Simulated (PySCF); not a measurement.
# One shape, several levels: C2H2FI (SMILES F/C=C/I)

We compute a comparison of 6 runs (HF/STO-3G, HF/def2-SVP, CAM-B3LYP/STO-3G, B2PLYP/3-21G, PBE0/def2-SVP, BLYP/def2-TZVP) of C2H2FI. Input form: a Python script.

Program for the calculation: PySCF 2.14.0.

## (1) The system as given

C2H2FI has 6 atoms, charge 0, and is taken as a singlet. SMILES: `F/C=C/I`. The shape is that of a PBE0-D4/def2-TZVP optimisation.

Bond lengths: F1–C2 1.335 Å, C2–C3 1.319 Å, C3–I4 2.065 Å, C2–H5 1.083 Å, C3–H6 1.081 Å. Angles: F1–C2–C3 120.9°, C2–C3–I4 121.4°, F1–C2–H5 113.0°, C3–C2–H5 126.1°, C2–C3–H6 122.4°, I4–C3–H6 116.2°.

## (2) Energy and forces at HF/STO-3G (run 1)

File input.py:

```python
from pyscf import gto, scf

mol = gto.M(
    atom='''
F       -1.188700      -0.521200      -1.354200
C       -0.660500      -0.236600      -0.162100
C        0.590100       0.168800      -0.054100
I        1.422800       0.613200       1.782100
H       -1.358600      -0.376300       0.654500
H        1.237000       0.288200      -0.912200
''',
    verbose=3,
    max_memory=1860,
    basis='sto-3g',
)

mf = scf.RHF(mol)
mf.conv_tol = 1e-10
mf.kernel()
if not mf.converged:
    mf = mf.newton().run(mf.mo_coeff, mf.mo_occ)

etot = mf.e_tot
print(f'total energy: {etot:.8f} hartree')
grad = mf.nuc_grad_method().kernel()
dip = mf.dip_moment()
pop, q = mf.mulliken_pop()
```

On the command line:

```
$ OMP_NUM_THREADS=1 python input.py
```

Log:

```text
converged SCF energy = -7024.65105158842
total energy: -7024.65105159 hartree
--------------- RHF gradients ---------------
         x                y                z
0 F     0.0120735856     0.0060925743     0.0231092668
1 C    -0.0179241484    -0.0055047960     0.0014144805
2 C     0.0052897936     0.0003824274    -0.0129383359
3 I    -0.0041548817    -0.0016951723    -0.0038940292
4 H     0.0009033264    -0.0007504177    -0.0104300293
5 H     0.0038123245     0.0014753843     0.0027386471
----------------------------------------------
Dipole moment(X, Y, Z, Debye): -0.39540, -0.15853, -0.34123
 ** Mulliken pop  **
pop of  0 F 1s            1.99899
pop of  0 F 2s            1.93912
pop of  0 F 2px           1.85718
pop of  0 F 2py           1.89378
pop of  0 F 2pz           1.43867
pop of  1 C 1s            1.99333
pop of  1 C 2s            1.12449
pop of  1 C 2px           0.97317
pop of  1 C 2py           0.99886
pop of  1 C 2pz           0.81840
pop of  2 C 1s            1.99316
pop of  2 C 2s            1.20015
pop of  2 C 2px           0.97902
pop of  2 C 2py           1.08309
pop of  2 C 2pz           0.94545
pop of  3 I 1s            2.00000
pop of  3 I 2s            1.99995
pop of  3 I 3s            1.99971
pop of  3 I 4s            2.00063
pop of  3 I 5s            1.91232
pop of  3 I 2px           2.00001
pop of  3 I 2py           2.00001
pop of  3 I 2pz           2.00005
pop of  3 I 3px           1.99976
pop of  3 I 3py           1.99989
pop of  3 I 3pz           1.99888
pop of  3 I 4px           1.99967
pop of  3 I 4py           1.99986
pop of  3 I 4pz           1.99842
pop of  3 I 5px           1.84096
pop of  3 I 5py           1.93118
pop of  3 I 5pz           1.25725
pop of  3 I 3dxy          2.00000
pop of  3 I 3dyz          1.99998
pop of  3 I 3dz^2         1.99994
pop of  3 I 3dxz          1.99995
pop of  3 I 3dx2-y2       2.00000
pop of  3 I 4dxy          1.99990
pop of  3 I 4dyz          1.99954
pop of  3 I 4dz^2         1.99842
pop of  3 I 4dxz          1.99868
pop of  3 I 4dx2-y2       1.99994
pop of  4 H 1s            0.91998
pop of  5 H 1s            0.90828
 ** Mulliken atomic charges  **
charge of    0F =     -0.12773
charge of    1C =      0.09175
charge of    2C =     -0.20086
charge of    3I =      0.06510
charge of    4H =      0.08002
charge of    5H =      0.09172
```

It took 2.9 s on 1 thread of Intel Xeon at 2.70GHz, shared host; peak memory 0.12 GiB.

## (3) Energy and forces at HF/def2-SVP (core potential) (run 2)

File calc.py:

```python
import pyscf.grad
from pyscf import gto

molecule = gto.M(
    atom='''
F     -1.188700    -0.521200    -1.354200
C     -0.660500    -0.236600    -0.162100
C      0.590100     0.168800    -0.054100
I      1.422800     0.613200     1.782100
H     -1.358600    -0.376300     0.654500
H      1.237000     0.288200    -0.912200
''',
    basis='def2-svp',
    verbose=4,
    max_memory=1860,
    spin=0,
    ecp={'I': 'def2-svp'},
)

hf = molecule.RHF()
hf.conv_tol = 1e-10
hf.kernel()
if not hf.converged:
    hf = hf.newton().run(hf.mo_coeff, hf.mo_occ)

etot = hf.e_tot
print('Final energy', etot)
grad = hf.Gradients().kernel()
dip = hf.dip_moment()
pop, q = hf.mulliken_pop()
```

On the command line:

```
$ OMP_NUM_THREADS=1 python calc.py
```

Log:

```text
PySCF version 2.14.0

[... 66 lines left out ...]
converged SCF energy = -472.80638134188
Final energy -472.80638134188047
[... 12 lines left out ...]
Dipole moment(X, Y, Z, Debye): -0.07357,  0.03588,  0.59761
[... 46 lines left out ...]
pop of  3 I 7s            0.69318
pop of  3 I 4px           0.97256
pop of  3 I 4py           0.96976
pop of  3 I 4pz           0.98819
pop of  3 I 5px           1.04653
pop of  3 I 5py           1.05019
pop of  3 I 5pz           1.02602
pop of  3 I 6px           0.90999
pop of  3 I 6py           0.94805
pop of  3 I 6pz           0.69867
pop of  3 I 7px           0.88822
pop of  3 I 7py           0.95851
pop of  3 I 7pz           0.47016
pop of  3 I 4dxy          1.96514
pop of  3 I 4dyz          1.96532
pop of  3 I 4dz^2         1.96508
pop of  3 I 4dxz          1.96509
pop of  3 I 4dx2-y2       1.96512
pop of  3 I 5dxy          0.03769
pop of  3 I 5dyz          0.04588
pop of  3 I 5dz^2         0.05665
pop of  3 I 5dxz          0.05326
pop of  3 I 5dx2-y2       0.03713
pop of  4 H 1s            0.75575
pop of  4 H 2s            0.14562
pop of  4 H 2px           0.00965
pop of  4 H 2py           0.00407
pop of  4 H 2pz           0.01301
pop of  5 H 1s            0.73204
pop of  5 H 2s            0.12319
pop of  5 H 2px           0.00887
pop of  5 H 2py           0.00420
pop of  5 H 2pz           0.01358
 ** Mulliken atomic charges  **
charge of    0F =     -0.31763
charge of    1C =      0.38222
charge of    2C =     -0.31865
charge of    3I =      0.06403
charge of    4H =      0.07191
charge of    5H =      0.11812
```

It took 7.2 s on 1 thread of Intel Xeon at 2.70GHz, shared host; peak memory 0.15 GiB.

Runs 3 to 5 aren't shown in full; the table further down has their settings and results.

## (4) Energy and forces at BLYP/def2-TZVP (core potential) (run 6)

File input.py:

```python
from pyscf import gto, dft

mol = gto.M(
    atom='''
F     -2.246317    -0.984925    -2.559067
C     -1.248164    -0.447109    -0.306325
C      1.115127     0.318986    -0.102234
I      2.688702     1.158780     3.367681
H     -2.567382    -0.711104     1.236826
H      2.337591     0.544619    -1.723808
''',
    basis='def2-tzvp',
    max_memory=1860,
    ecp={'I': 'def2-svp'},
    unit='bohr',
    spin=0,
    verbose=4,
    charge=0,
)

ks = dft.RKS(mol, xc='blyp')
ks.conv_tol = 1e-10
ks.grids.level = 5
ks.kernel()
if not ks.converged:
    ks = ks.newton().run(ks.mo_coeff, ks.mo_occ)

e_final = ks.e_tot
print(f'total energy: {e_final:.8f} hartree')
grad = ks.nuc_grad_method().kernel()
ks.analyze()
```

On the command line:

```
$ OMP_NUM_THREADS=1 python input.py
```

Log:

```text
PySCF version 2.14.0

[... 111 lines left out ...]
MO #2   energy= -10.0014942280478  occ= 2
[... 13 lines left out ...]
MO #16  energy= -0.548065236972509 occ= 2
[... 13 lines left out ...]
MO #30  energy= 0.107384085900392  occ= 0
[... 13 lines left out ...]
MO #44  energy= 0.370864673940907  occ= 0
[... 13 lines left out ...]
MO #58  energy= 0.800935270693039  occ= 0
[... 13 lines left out ...]
MO #72  energy= 1.19704734240506   occ= 0
[... 13 lines left out ...]
MO #86  energy= 1.81455165621422   occ= 0
[... 13 lines left out ...]
MO #100 energy= 2.62354133849253   occ= 0
[... 13 lines left out ...]
MO #114 energy= 3.1226341339166    occ= 0
[... 13 lines left out ...]
MO #128 energy= 4.01349505601778   occ= 0
[... 13 lines left out ...]
MO #142 energy= 7.29916543575068   occ= 0
[... 14 lines left out ...]
WARN: Weak orthogonality for localized orbitals 4.122166419545813e-09
[... 126 lines left out ...]
pop of  3 I 5dx2-y2       0.00410
pop of  3 I 6dxy          0.13056
pop of  3 I 6dyz          0.13738
pop of  3 I 6dz^2         0.13270
pop of  3 I 6dxz          0.11810
pop of  3 I 6dx2-y2       0.00390
pop of  3 I 4f-3          0.00001
pop of  3 I 4f-2          0.00010
pop of  3 I 4f-1          0.00013
pop of  3 I 4f+0          0.00012
pop of  3 I 4f+1          0.00008
pop of  3 I 4f+2          0.00010
pop of  3 I 4f+3          0.00003
pop of  3 I 5f-3          0.00004
pop of  3 I 5f-2          0.00047
pop of  3 I 5f-1          0.00066
pop of  3 I 5f+0          0.00113
pop of  3 I 5f+1          0.00132
pop of  3 I 5f+2          0.00040
pop of  3 I 5f+3          0.00006
pop of  4 H 1s            0.86127
pop of  4 H 2s            0.01365
pop of  4 H 3s            0.00397
pop of  4 H 2px           0.00072
pop of  4 H 2py           0.00022
pop of  4 H 2pz           0.00058
pop of  5 H 1s            0.83802
pop of  5 H 2s            0.01240
pop of  5 H 3s            0.00468
pop of  5 H 2px           0.00086
pop of  5 H 2py           0.00046
pop of  5 H 2pz           0.00168
 ** Mulliken atomic charges  **
charge of    0F =     -0.24114
charge of    1C =      0.10168
charge of    2C =     -1.23099
charge of    3I =      1.10895
charge of    4H =      0.11959
charge of    5H =      0.14190
Dipole moment(X, Y, Z, Debye): -0.02377,  0.02348,  0.31339
```

Wall time 90 s (1 thread of Intel Xeon at 2.70GHz, shared host); peak memory 1.9 GiB.

## (5) The series

| run | level | core potential | integration grid | energy (Eh) | dipole moment (D) | HOMO energy (eV) | LUMO energy (eV) | wall time |
| --- | --- | --- | --- | --- | --- | --- | --- | --- |
| 1 | HF/STO-3G | – | – | -7024.651052 | 0.55 | -7.08 | 8.04 | 2.9 s |
| 2 | HF/def2-SVP (core potential) | def2-svp | – | -472.806381 | 0.60 | -9.49 | 2.99 | 7.2 s |
| 3 | CAM-B3LYP/STO-3G | – | 5 | -7027.795406 | 0.90 | -5.64 | 4.63 | 19 s |
| 4 | B2PLYP/3-21G | – | 5 | -7065.329633 | 0.46 | -7.70 | 0.98 | 16 s |
| 5 | PBE0/def2-SVP (core potential) | def2-svp | 5 | -474.605680 | 0.42 | -6.99 | -0.71 | 25 s |
| 6 | BLYP/def2-TZVP (core potential) | def2-svp | 5 | -474.911283 | 0.32 | -5.78 | -1.74 | 90 s |

## (6) Results

```
                       quantity          value
            run 6: total energy  -474.91128 Eh
           run 6: dipole moment         0.32 D
             run 6: HOMO energy       -5.78 eV
             run 6: LUMO energy       -1.74 eV
           run 6: HOMO–LUMO gap        4.04 eV
run 6: largest force on an atom     1.191 eV/Å
```

In words: The dipole moment (its size) runs from 0.32 D (BLYP/def2-TZVP) to 0.90 D (CAM-B3LYP/STO-3G). The two ends differ in method and basis and core potential. The HOMO–LUMO gap runs from 4.04 eV (BLYP/def2-TZVP) to 15.11 eV (HF/STO-3G). Totals of different functionals can't be ranked against each other. Some runs of one species differ in core potentials or relativity; totals across that change don't compare. In runs 1, 3 the basis is minimal, so the values are rough. In runs 1, 3, 4 relativity is left out where basis or elements ask for it. All runs together took 2.7 min, the longest 90 s.
